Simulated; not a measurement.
**GeHO (quartet): the correlation ladder at angle O2–Ge1–H3 = 160.1°, cc-pVDZ**

One table from this session's results is given with a row withheld; the runs are named, their logs left out.

Program: an electronic-structure code, Gaussian basis. Level of theory: cc-pVDZ, core rule «outside noble gas», up to 15 orbitals frozen. These are calculated values, not measurements.

Plan: UHF; CCSD(T) on ROHF; CCSD(T) on UHF; BCCD(T) on ROHF; CISD; CCSDT(Q) on ROHF; CCSDT(Q) on UHF; CASSCF and MRCISD+Q, 5 electrons in 5 orbitals; CASSCF and NEVPT2, 5 electrons in 5 orbitals.

30 further runs of the same task are left out: 15 for a known fault of the program, 12 that didn't finish, 3 set aside as unsound or not needed.

**What is computed**

The geometry derives from a PBE0/def2-TZVP stationary point (not a proven minimum). One angle is set to the value named; bond lengths are kept. No spin-orbit coupling is included. The filled d shell of Ge may be among the frozen orbitals whatever the setting's name suggests; the logs give the count.

3 atoms, charge 0, spin multiplicity 4.

Atoms are counted from 1 here; the program's logs count them from 0.

Bond lengths: Ge1–O2 1.855 Å, Ge1–H3 1.563 Å. Angles: O2–Ge1–H3 160.1°.

Set-up of the first run:

File in.yaml:

```yaml
crystal:
  periodic: [false, false, false]
  atoms:
    - {symbol: Ge, position_ang: [0.000000, -0.125903, 0.179212]}
    - {symbol: O, position_ang: [0.000000, -0.728576, -1.575248]}
    - {symbol: H, position_ang: [0.000000, 0.854479, 1.396035]}
basis:
  gaussian: {orbitals: cc-pVDZ}
magnetization: {spin_polarized: true, initial_magnetization: 3}
hamiltonian: {xc: hf}
output: {orbitals: {seedname: orbitals}}
```

On the command line:

```sh
> dft run in.yaml --threads 1 --pin off --events-out ev --progress --plain --max-ram 2393MiB
```

Steps of the session up to this table: UHF; CCSD(T) on ROHF; CCSD(T) on UHF; BCCD(T) on ROHF; CISD; CCSDT(Q) on ROHF; CCSDT(Q) on UHF; CASSCF and MRCISD+Q, 5 electrons in 5 orbitals; CASSCF and NEVPT2, 5 electrons in 5 orbitals.

One of the session's tables, all rows but one given; the rest of the session is left out.

```
       method  from UCCSDT(Q) (kJ/mol)
         ROHF                   +647.7
          UHF                   +624.2
         RMP2                    +93.6
         UMP2                    +95.5
        RCCSD                    +24.3
        UCCSD                    +22.8
     RCCSD(T)                        ?
     UCCSD(T)                     +7.3
      BCCD(T)                     +8.2
       RCCSDT                     +3.1
       UCCSDT                     +2.2
    RCCSDT(Q)                     +1.1
    UCCSDT(Q)                        0
  CASSCF pair                   +582.1
  NEVPT2 pair                    +92.7
  MRCISD pair                    +54.4
MRCISD+Q pair                    +11.0
```

**Question.** Estimate the row for RCCSD(T).

The run gave: from UCCSDT(Q) (kJ/mol): +8.1. In the column «from UCCSDT(Q) (kJ/mol)» it lies between UCCSD(T) (+7.3) and BCCD(T) (+8.2).

Among the levels timed on like hardware and quicker than the yardstick, those that no quicker one beats, quickest first: NEVPT2 pair (4.9 s, +92.7 kJ/mol); MRCISD+Q pair (5.5 s, +11.0 kJ/mol); UCCSD(T) (12 s, +7.3 kJ/mol).

Not comparable, so not listed: CISD (they don't share determinant, frozen orbitals or solution with the rows shown, or repeat one).

Limits of these values: Of the multireference levels listed MRCISD+Q pair comes nearest in total energy (+11.0 kJ/mol), which doesn't show that its space is the better one. Restricted and unrestricted rows rest on different reference determinants; where their highest levels disagree by more than a few hundredths of an eV, they describe different states and don't form one ladder.

Time and hardware: 9 timed runs behind this (inputs of 3 atoms) needed 3.4 to 33 s of wall time each (median 12 s), on one thread of Arm Neoverse V1. For example: BCCD(T)/cc-pVDZ, 12 s; CCSD(T)/cc-pVDZ (2 runs), 12 to 14 s each; CCSDT(Q)/cc-pVDZ (2 runs), 30 to 33 s each. This isn't a like-for-like benchmark. The hosts were shared, so the times are rough. The program was a development build.
